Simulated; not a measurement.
# Hf2Hg: a trial structure relaxed, part 2 of 2

Where does Hf2Hg go from the start given, cubic Laves (C15) type (Fd-3m, No. 227)?

DFT PBE, scalar-relativistic, plane waves, PAW. The steps go on from the part before.

### 4 Full relaxation

The input, input.yaml:

```yaml
crystal:
  lattice:
    - [0.0, 4.0889516963, 4.0889516963]
    - [4.0889516963, 0.0, 4.0889516963]
    - [4.0889516963, 4.0889516963, 0.0]
  atoms:
    - { symbol: Hf, position: [0.125, 0.125, 0.125] }
    - { symbol: Hf, position: [0.625, 0.125, 0.125] }
    - { symbol: Hf, position: [0.125, 0.125, 0.625] }
    - { symbol: Hf, position: [0.125, 0.625, 0.125] }
    - { symbol: Hg, position: [0.5, 0.5, 0.5] }
    - { symbol: Hg, position: [0.75, 0.75, 0.75] }
basis:
  ecutwfc: 420
kpoints:
  mp_grid: { grid: [8, 8, 8] }
hamiltonian:
  xc: pbe
scf:
  occupations: { method: gaussian, width: 0.1 }
output:
  forces: true
  stress: true
  eigenvalues: true
relax:
  adjacent_minimum: "off"
  f_tol: 0.01
  max_steps: 80
  cell: { stress_tol: 0.05 }
```

Started as:

```sh
$ dft run input.yaml --threads 1 --pin off --max-ram 2560MiB --backend cpu --events-out ev --progress --plain --runs-dir out
```

What it wrote:

```text
Warning: RAYON_NUM_THREADS=1 ignored (pool sized by the plan → 1); use --threads N
Engine: dft, aarch64-unknown-linux-gnu
Pseudopotentials: kind: paw
Pseudopotential: Hf, paw, valence charge 26, recommended cutoff 420 eV (normal), Hf.paw
Pseudopotential: Hg, paw, valence charge 20, recommended cutoff 420 eV (normal), Hg.paw
Functional definition: PBE
  parameter kappa = 0.804
  parameter beta = 0.06672455060314922
  exchange = pbe_x(kappa = kappa, mu = beta*pi^2/3)
  correlation = pbe_c(beta = beta)
Crystal: 6 atoms, lattice volume = 136.731 Å³
Basis set: ecut = 420 eV, 2685 PW (Γ), exchange–correlation on 80×80×80 points (8 copies of the dense FFT grid, shifted against one another)
Bands: 87, of which v1, the nominal top of the filled ones, is band 72 counted from 1 (71 counted from 0)
Symmetry: 48 space group operations
Space group: Fd-3m (ITA 227), of the structure as read, at distance tolerance 5.2e-5 Å
k-points: 29 of 512
Non-local potential: Hf, projectors of the file, l = 0: 3, l = 1: 2, l = 2: 2, l = 3: 3
Non-local potential: Hg, projectors of the file, l = 0: 3, l = 1: 2, l = 2: 2, l = 3: 1
PAW form: soft (Blöchl's): semilocal exchange-correlation on the pseudo side does not see the compensation charge
PAW one-centre angular grid: Hf, 590 points (default); XC on 64 Gauss nodes
PAW one-centre angular grid: Hg, 590 points (default); XC on 64 Gauss nodes
Initial density: superposition of atomic densities (neutral atoms: chi_scale 0, normalization atom), corrected by the library's trained network
Initial wavefunctions: pseudopotential atomic-orbital guess
Functional: x = pbe(κ = 0.804, μ = 0.2195149727645171), c = pbe(β = 0.06672455060314922)
SCF iter   1: F=—  HF=-90509.923729 eV  |F-HF|=—  |Δ(HF+E_count)|=         —  Δρ=5.75e-3  dr2=6.63e-2  ethr=1.77e-3  ⟨swp⟩=4.9  Hψ=7372  notcnv=0  defer=32
preconditioner: auto → Resta (q_TF=auto, 2.752 Å⁻¹)  ε∞=5.8  [insulator: Δε(μ)=0.112 eV  Ē_g=15.920 eV  σ=0.100 eV  W_gap=0.57  n_scr=58 (ndim 8)  ℏωp=34.8 eV  f_vac=0.000  D(μ)=4.29/eV (n_scr^D=26)  ε∞_Penn≈5.8]
SCF iter   2: F=—  HF=-90509.908979 eV  |F-HF|=—  |Δ(HF+E_count)|=   1.47e-2  Δρ=3.14e-3  dr2=1.76e-2  ethr=4.60e-5  ⟨swp⟩=1.9  Hψ=3077  notcnv=0  defer=51
preconditioner: auto → Kerker (q_TF=auto, 2.752 Å⁻¹)  [metal: Δε(μ)=0.095 eV  Ē_g=15.922 eV  σ=0.100 eV  W_gap=0.50  n_scr=58 (ndim 8)  ℏωp=34.8 eV  f_vac=0.000  D(μ)=4.54/eV (n_scr^D=26)]
SCF iter   3: F=—  HF=-90509.905036 eV  |F-HF|=—  |Δ(HF+E_count)|=   3.94e-3  Δρ=6.49e-4  dr2=6.16e-4  ethr=1.22e-5  ⟨swp⟩=2.0  Hψ=2545  notcnv=0  defer=51
SCF iter   4: F=—  HF=-90509.905032 eV  |F-HF|=—  |Δ(HF+E_count)|=   4.00e-6  Δρ=3.74e-4  dr2=1.44e-4  ethr=4.28e-7  ⟨swp⟩=2.1  Hψ=4179  notcnv=0  defer=51
SCF iter   5: F=—  HF=-90509.904898 eV  |F-HF|=—  |Δ(HF+E_count)|=   1.34e-4  Δρ=1.80e-4  dr2=3.55e-5  ethr=1.00e-7  ⟨swp⟩=2.0  Hψ=3298  notcnv=0  defer=51
SCF iter   6: F=—  HF=-90509.904870 eV  |F-HF|=—  |Δ(HF+E_count)|=   2.78e-5  Δρ=4.58e-5  dr2=2.52e-6  ethr=2.47e-8  ⟨swp⟩=2.8  Hψ=4921  notcnv=0  defer=51
SCF iter   7: F=-90509.904868 eV  HF=-90509.904868 eV  |F-HF|=4.98e-8  |Δ(HF+E_count)|=   1.97e-6  Δρ=5.87e-6  dr2=5.44e-8  ethr=6.94e-11  ⟨swp⟩=10.6  Hψ=14670  notcnv=0
SCF 1 converged in 7 iterations: F = -90509.904868 eV  dr2 = 5.44e-8
relax step   1: F+E_penalty+E_count = -90509.90486822 eV  Δ(F+E_penalty+E_count) = +0.000e0 eV  max|allowed force component| = 1.234e-17 eV/Å  Δτ_max = 0.0000 Å  P = -0.279 GPa  Ω = 136.731 Å³  (7 SCF iters, dr2 threshold 1.00e-7 eV, accepted)
Crystal: 6 atoms, lattice volume = 135.876 Å³
Initial density: handed on by an earlier stage of this run
Initial wavefunctions: those handed on with the density
iter 1 solved again at ethr=4.47e-6 eV; its pass at ethr=3.10e-3 eV (dr2=6.44e-3 eV) is discarded
SCF iter   1: F=—  HF=-90509.906902 eV  |F-HF|=—  |Δ(HF+E_count)|=         —  Δρ=1.15e-3  dr2=6.75e-3  ethr=4.47e-6  ⟨swp⟩=2.0  Hψ=9119  notcnv=0
preconditioner: auto → Kerker (q_TF=auto, 2.755 Å⁻¹)  [metal: Δε(μ)=0.067 eV  Ē_g=15.932 eV  σ=0.100 eV  W_gap=0.36  n_scr=58 (ndim 8)  ℏωp=34.9 eV  f_vac=0.000  D(μ)=4.81/eV (n_scr^D=26)]
SCF iter   2: F=—  HF=-90509.905882 eV  |F-HF|=—  |Δ(HF+E_count)|=   1.02e-3  Δρ=6.26e-4  dr2=2.42e-3  ethr=4.47e-6  ⟨swp⟩=1.1  Hψ=2526  notcnv=0
SCF iter   3: F=—  HF=-90509.905352 eV  |F-HF|=—  |Δ(HF+E_count)|=   5.30e-4  Δρ=1.98e-4  dr2=1.01e-4  ethr=1.68e-6  ⟨swp⟩=2.4  Hψ=3471  notcnv=0
SCF iter   4: F=—  HF=-90509.905353 eV  |F-HF|=—  |Δ(HF+E_count)|=   1.45e-6  Δρ=1.25e-4  dr2=2.02e-5  ethr=6.99e-8  ⟨swp⟩=2.0  Hψ=4390  notcnv=0
SCF iter   5: F=—  HF=-90509.905336 eV  |F-HF|=—  |Δ(HF+E_count)|=   1.66e-5  Δρ=5.22e-5  dr2=5.08e-6  ethr=1.40e-8  ⟨swp⟩=3.0  Hψ=5274  notcnv=0
SCF iter   6: F=—  HF=-90509.905335 eV  |F-HF|=—  |Δ(HF+E_count)|=   1.70e-6  Δρ=1.50e-5  dr2=3.92e-7  ethr=3.53e-9  ⟨swp⟩=2.0  Hψ=3899  notcnv=0
SCF iter   7: F=-90509.905335 eV  HF=-90509.905335 eV  |F-HF|=1.40e-8  |Δ(HF+E_count)|=   8.44e-8  Δρ=3.56e-6  dr2=1.84e-8  ethr=1.35e-10  ⟨swp⟩=5.8  Hψ=10234  notcnv=0
SCF 2 converged in 7 iterations: F = -90509.905335 eV  dr2 = 1.84e-8
relax step   2: F+E_penalty+E_count = -90509.90533469 eV  Δ(F+E_penalty+E_count) = -4.665e-4 eV  max|allowed force component| = 5.011e-17 eV/Å  Δτ_max = 0.0000 Å  P = +0.190 GPa  Ω = 135.876 Å³  energy of the carried Pulay correction = +2.233e-4 eV  (7 SCF iters, dr2 threshold 1.95e-7 eV, accepted)
Crystal: 6 atoms, lattice volume = 136.221 Å³
iter 1 solved again at ethr=7.22e-7 eV; its pass at ethr=3.10e-3 eV (dr2=1.04e-3 eV) is discarded
SCF iter   1: F=—  HF=-90509.905678 eV  |F-HF|=—  |Δ(HF+E_count)|=         —  Δρ=4.60e-4  dr2=1.09e-3  ethr=7.22e-7  ⟨swp⟩=2.0  Hψ=8485  notcnv=0
preconditioner: auto → Kerker (q_TF=auto, 2.754 Å⁻¹)  [metal: Δε(μ)=0.074 eV  Ē_g=15.930 eV  σ=0.100 eV  W_gap=0.40  n_scr=58 (ndim 8)  ℏωp=34.9 eV  f_vac=0.000  D(μ)=4.76/eV (n_scr^D=26)]
SCF iter   2: F=—  HF=-90509.905523 eV  |F-HF|=—  |Δ(HF+E_count)|=   1.55e-4  Δρ=2.60e-4  dr2=4.15e-4  ethr=7.22e-7  ⟨swp⟩=1.1  Hψ=2525  notcnv=0
SCF iter   3: F=—  HF=-90509.905440 eV  |F-HF|=—  |Δ(HF+E_count)|=   8.36e-5  Δρ=9.63e-5  dr2=1.35e-5  ethr=2.88e-7  ⟨swp⟩=2.0  Hψ=3087  notcnv=0
SCF iter   4: F=—  HF=-90509.905451 eV  |F-HF|=—  |Δ(HF+E_count)|=   1.13e-5  Δρ=5.05e-5  dr2=3.30e-6  ethr=9.37e-9  ⟨swp⟩=2.0  Hψ=4442  notcnv=0
SCF iter   5: F=—  HF=-90509.905448 eV  |F-HF|=—  |Δ(HF+E_count)|=   2.81e-6  Δρ=2.05e-5  dr2=9.32e-7  ethr=2.29e-9  ⟨swp⟩=2.0  Hψ=4559  notcnv=0
SCF iter   6: F=—  HF=-90509.905448 eV  |F-HF|=—  |Δ(HF+E_count)|=   6.11e-8  Δρ=1.64e-5  dr2=4.68e-7  ethr=6.47e-10  ⟨swp⟩=2.0  Hψ=4564  notcnv=0
SCF iter   7: F=-90509.905448 eV  HF=-90509.905448 eV  |F-HF|=3.05e-8  |Δ(HF+E_count)|=   1.02e-7  Δρ=4.36e-6  dr2=3.24e-8  ethr=6.28e-11  ⟨swp⟩=4.7  Hψ=10517  notcnv=0
SCF 3 converged in 7 iterations: F = -90509.905448 eV  dr2 = 3.24e-8
relax step   3: F+E_penalty+E_count = -90509.90544787 eV  Δ(F+E_penalty+E_count) = -1.132e-4 eV  max|allowed force component| = 7.170e-17 eV/Å  Δτ_max = 0.0000 Å  P = -0.001 GPa  Ω = 136.221 Å³  energy of the carried Pulay correction = +1.330e-4 eV  (7 SCF iters, dr2 threshold 9.04e-8 eV, accepted)
Initial wavefunctions: pseudopotential atomic-orbital guess (no wavefunctions were taken with the density)
iter 1 solved again at ethr=7.95e-9 eV; its pass at ethr=3.10e-3 eV (dr2=1.14e-5 eV) is discarded
SCF iter   1: F=—  HF=-90509.905294 eV  |F-HF|=—  |Δ(HF+E_count)|=         —  Δρ=7.57e-6  dr2=3.66e-8  ethr=7.95e-9  ⟨swp⟩=4.6  Hψ=16899  notcnv=0
preconditioner: auto → Kerker (q_TF=auto, 2.754 Å⁻¹)  [metal: Δε(μ)=0.071 eV  Ē_g=15.929 eV  σ=0.100 eV  W_gap=0.38  n_scr=58 (ndim 8)  ℏωp=34.9 eV  f_vac=0.000  D(μ)=4.78/eV (n_scr^D=26)]
SCF iter   2: F=—  HF=-90509.905312 eV  |F-HF|=—  |Δ(HF+E_count)|=   1.77e-5  Δρ=5.04e-6  dr2=1.48e-8  ethr=2.54e-11  ⟨swp⟩=3.4  Hψ=5495  notcnv=0
SCF iter   3: F=—  HF=-90509.905312 eV  |F-HF|=—  |Δ(HF+E_count)|=   2.01e-9  Δρ=3.02e-6  dr2=5.39e-9  ethr=1.03e-11  ⟨swp⟩=2.1  Hψ=4041  notcnv=0
SCF iter   4: F=—  HF=-90509.905312 eV  |F-HF|=—  |Δ(HF+E_count)|=   1.08e-9  Δρ=7.01e-7  dr2=4.59e-10  ethr=3.74e-12  ⟨swp⟩=2.0  Hψ=3143  notcnv=0
SCF iter   5: F=-90509.905312 eV  HF=-90509.905312 eV  |F-HF|=0.00e0  |Δ(HF+E_count)|=  8.73e-11  Δρ=1.83e-7  dr2=5.25e-11  ethr=1.00e-12  ⟨swp⟩=6.4  Hψ=11302  notcnv=0
SCF 4 converged in 5 iterations: F = -90509.905312 eV  dr2 = 5.25e-11
relax step   4: F+E_penalty+E_count = -90509.90531218 eV  Δ(F+E_penalty+E_count) = +1.357e-4 eV  max|allowed force component| = 5.628e-17 eV/Å  Δτ_max = 0.0000 Å  P = -0.001 GPa  Ω = 136.221 Å³  stress off target by 5.16e-4 GPa  SCF on the basis re-selected at this cell (its energy is not comparable with the rows above)  (5 SCF iters)
basis re-selected at this cell: Δ(F+E_penalty+E_count) = +1.357e-4 eV, ΔP = +0.000 GPa vs the last step (what re-selecting the basis moved, of the pressure what is left beyond the Pulay correction that the steps carried, after the strain that the cell walked since its last selection, with what the two solves' SCF thresholds leave and, on support functions, any second-order correction that the steps lacked; it is no measure of the basis error at this ecutwfc). This SCF's stress stands 5.16e-4 GPa from its target on what of the cell is left free (relax.cell.stress_tol is 5.00e-2 GPa) and its largest allowed force component is 5.63e-17 eV/Å (relax.f_tol is 1.00e-2 eV/Å): within both
SCF converged after 5 iterations
Free energy (F): -90509.905312 eV
Harris-Foulkes:  -90509.905312 eV  (|F-HF|=0.00e0)
Internal energy: -90509.881392 eV  (E = F + TS)
E sigma→0 (E₀):  -90509.893352 eV
Entropy (-TS):   -0.023920 eV (-3.987 meV/atom)
Fermi energy:    18.211342 eV
--- Per-component energies (eV) ---
  E_band       = -667.211979
  E_kinetic    = 2914.633597
  E_local      = -26717.205200  (includes V_loc(G=0)·N_el)
  E_nonlocal   = -4835.285892
  E_hartree    = 12379.817428
  E_xc         = -1644.925423
  E_vxc        = -1594.453043  (∫ρ·V_xc dr)
  E_paw        = -47598.734779  (= ΣΔE_a)
  E_vpaw       = 4805.461731  (= ΣTr[D̂ρ^β])
  E_aug_tail   = 0.001875  (compensation charges beyond the density's cutoff)
  E_ewald      = -25008.183000
  E_smearing   = -0.023920  (= −TS)
  E_closure    = 0.000000  (closes the sum)
  Σ components = -90509.905312   (vs F -90509.905312, Δ=0.00e0)
--- Forces (eV/Å), atoms counted from 1 ---
  atom   1  Hf     0.00000000    -0.00000000     0.00000000
  atom   2  Hf    -0.00000000     0.00000000    -0.00000000
  atom   3  Hf    -0.00000000     0.00000000     0.00000000
  atom   4  Hf    -0.00000000     0.00000000     0.00000000
  atom   5  Hg     0.00000000     0.00000000     0.00000000
  atom   6  Hg    -0.00000000    -0.00000000    -0.00000000
  max |Σ_I F_I| component: 1.85e-17 eV/Å
--- Stress (GPa, compression-positive) ---
       -0.000516       0.000000      -0.000000
        0.000000      -0.000516       0.000000
       -0.000000       0.000000      -0.000516
  P = ⅓ Tr σ = -0.0005 GPa (-0.005 kbar)
--- Band table (eV; the first three rows and the last of 29) ---
  k-point 0: bands = ["-96.8489", "-96.8488", "-45.2643", "-45.2643", "-45.2643", "-45.2617", "-45.2617", "-45.2617", "-43.6089", "-43.4772", "-43.4772", "-43.4772", "-13.2084", "-12.6506", "-12.6506", "-12.6506", "-12.4781", "-12.4781", "-11.9420", "-11.9420", "-11.9420", "-11.6315", "-11.6315", "-11.6315", "6.4315", "6.4437", "6.4440", "6.4440", "6.4440", "6.4520", "6.4520", "6.4573", "6.4573", "6.4573", "6.4654", "6.4654", "6.4654", "6.4898", "6.4932", "6.4932", "6.4932", "6.5313", "6.5313", "6.5401", "6.5401", "6.5401", "6.5483", "6.5483", "6.5483", "6.5817", "6.5817", "6.5817", "10.1476", "11.0862", "11.0862", "11.0862", "11.1035", "11.1035", "11.4717", "11.4717", "11.4717", "11.4986", "11.4986", "13.6907", "15.7605", "15.7605", "15.7605", "16.2583", "16.2583", "16.2583", "16.3632", "17.7819", "17.7819", "19.6767", "19.6767", "19.6767", "21.6824", "22.0164", "22.3071", "22.3071", "22.3071", "22.3235", "22.3235", "22.3235", "22.9050", "22.9050", "23.5502"]
  k-point 1: bands = ["-96.8489", "-96.8488", "-45.2644", "-45.2644", "-45.2643", "-45.2617", "-45.2616", "-45.2616", "-43.6053", "-43.4810", "-43.4772", "-43.4772", "-13.1736", "-12.6403", "-12.6347", "-12.6347", "-12.4697", "-12.4697", "-11.9618", "-11.9618", "-11.9419", "-11.6866", "-11.6388", "-11.6388", "6.4339", "6.4445", "6.4451", "6.4463", "6.4463", "6.4536", "6.4536", "6.4573", "6.4573", "6.4585", "6.4650", "6.4669", "6.4669", "6.4890", "6.4911", "6.4934", "6.4934", "6.5299", "6.5299", "6.5381", "6.5381", "6.5397", "6.5439", "6.5482", "6.5482", "6.5768", "6.5768", "6.5817", "10.2910", "11.0415", "11.0415", "11.1032", "11.1537", "11.1537", "11.4278", "11.4442", "11.4442", "11.5163", "11.5163", "13.8116", "15.1541", "15.8693", "15.8693", "16.0568", "16.3435", "16.3435", "17.3040", "17.8185", "17.8185", "19.1582", "19.5705", "19.5705", "21.5167", "21.9625", "21.9625", "22.0439", "22.2575", "22.3488", "22.3488", "22.4890", "22.9605", "22.9605", "23.2761"]
  k-point 2: bands = ["-96.8489", "-96.8488", "-45.2644", "-45.2644", "-45.2642", "-45.2618", "-45.2616", "-45.2616", "-43.5953", "-43.4912", "-43.4772", "-43.4772", "-13.0856", "-12.6002", "-12.6001", "-12.6001", "-12.4353", "-12.4353", "-12.0224", "-12.0224", "-11.9419", "-11.8388", "-11.6541", "-11.6541", "6.4388", "6.4479", "6.4486", "6.4514", "6.4514", "6.4562", "6.4562", "6.4592", "6.4592", "6.4617", "6.4643", "6.4721", "6.4721", "6.4855", "6.4867", "6.4943", "6.4943", "6.5231", "6.5231", "6.5325", "6.5355", "6.5355", "6.5388", "6.5480", "6.5480", "6.5641", "6.5641", "6.5817", "10.6838", "11.0189", "11.0189", "11.1227", "11.1833", "11.1833", "11.3743", "11.4172", "11.4172", "11.5244", "11.5244", "13.9906", "14.4565", "15.9946", "16.1702", "16.1702", "16.5630", "16.5630", "17.9193", "17.9193", "18.1184", "18.9162", "19.3416", "19.3416", "20.5135", "21.1194", "21.1194", "21.8337", "22.1439", "22.3769", "22.3769", "22.7586", "22.7586", "23.0645", "23.1888"]
  k-point 28: bands = ["-96.8489", "-96.8489", "-45.2647", "-45.2647", "-45.2630", "-45.2630", "-45.2613", "-45.2613", "-43.5434", "-43.5434", "-43.4773", "-43.4773", "-12.6620", "-12.6620", "-12.4870", "-12.4870", "-12.2711", "-12.2711", "-12.2595", "-12.2595", "-12.0494", "-12.0494", "-11.7599", "-11.7599", "6.4546", "6.4546", "6.4590", "6.4590", "6.4609", "6.4609", "6.4691", "6.4691", "6.4732", "6.4732", "6.4766", "6.4766", "6.4786", "6.4786", "6.4891", "6.4891", "6.4994", "6.4994", "6.5107", "6.5107", "6.5221", "6.5221", "6.5323", "6.5323", "6.5472", "6.5472", "6.5514", "6.5514", "10.9615", "10.9615", "11.1404", "11.1404", "11.2310", "11.2310", "11.2826", "11.2826", "11.6179", "11.6179", "13.0529", "13.0529", "14.5417", "14.5417", "17.0879", "17.0879", "17.2430", "17.2430", "17.6441", "17.6441", "18.5734", "18.5734", "18.9553", "18.9553", "20.0499", "20.0499", "20.7171", "20.7171", "21.3085", "21.3085", "22.3984", "22.3984", "23.0190", "23.0190", "24.1843"]
--- Relaxed structure (3 steps of the walk, 3 accepted, 1 SCFs on fresh bases) ---
  F+E_penalty+E_count = -90509.90531218 eV   max|allowed force component| = 5.628e-17 eV/Å   (the final SCF, on the basis selected at the relaxed cell)
  cell:  # Å, volume = 136.2209 Å³
    - [4.776911280839617e-35, 4.083863768278352, 4.083863768278352]
    - [4.083863768278352, 1.4967655346630797e-34, 4.083863768278352]
    - [4.083863768278352, 4.083863768278352, -1.910764512335845e-35]
  atoms:
    - { symbol: Hf, position: [0.125, 0.125, 0.125] }
    - { symbol: Hf, position: [0.6250000000000001, 0.125, 0.12499999999999994] }
    - { symbol: Hf, position: [0.125, 0.125, 0.6250000000000001] }
    - { symbol: Hf, position: [0.125, 0.6250000000000001, 0.12499999999999994] }
    - { symbol: Hg, position: [0.5, 0.5, 0.5] }
    - { symbol: Hg, position: [0.75, 0.75, 0.75] }
```

Wall time 69 s (1 thread of Arm Neoverse V2, shared host); peak memory 0.57 GiB.

Relaxation path:

| step | energy from step 1 (eV/cell) | largest force component (eV/Å) | pressure (GPa) | volume (Å³) |
| --- | --- | --- | --- | --- |
| 1 | 0.0000 | 0.0000 | -0.28 | 136.73 |
| 2 | -0.0005 | 0.0000 | 0.19 | 135.88 |
| 3 | -0.0006 | 0.0000 | 0.00 | 136.22 |
| 4 | -0.0004 | 0.0000 | 0.00 | 136.22 |

Step 1 is the start. Step 4 repeats the geometry before it on a plane-wave basis chosen anew for that cell, so its energy need not be comparable with the rows above.

Lengths and angles in the start's conventional setting:

|  | before | after | change |
| --- | --- | --- | --- |
| a (Å) | 8.178 | 8.168 | -0.1 % |
| b (Å) | 8.178 | 8.168 | -0.1 % |
| c (Å) | 8.178 | 8.168 | -0.1 % |
| volume (Å³/atom) | 22.79 | 22.70 | -0.4 % |
| shortest distance (Å) | 2.891 | 2.888 | -0.1 % |
| space group (0.01 Å) | Fd-3m | Fd-3m | same |

Forces and stress were held to the start's 48 operations: a distortion of lower symmetry was not tested.

### 5 Results

The summary covers parts 1 to 2. Changes of volume or cell count from the first structure of part 1.

Formation energies count from the elements, computed with the same settings in runs not shown here.

| quantity | value |
| --- | --- |
| cell (conventional) | a = 8.168 Å, b = 8.168 Å, c = 8.168 Å, α = 90.00°, β = 90.00°, γ = 90.00° |
| space group | Fd-3m (No. 227) |
| volume | 22.70 Å³/atom |
| gap on the mesh | none (metal) |
| formation energy from the elements | +0.406 eV/atom |

What this shows: The space group stayed Fd-3m, and from the first guess the volume went from 21.56 to 22.70 Å³/atom. The formation energy of +0.41 eV/atom is positive, so the elements lie lower than this structure; another structure of the compound can lie lower. The runs treat Hf, Hg without spin-orbit coupling.
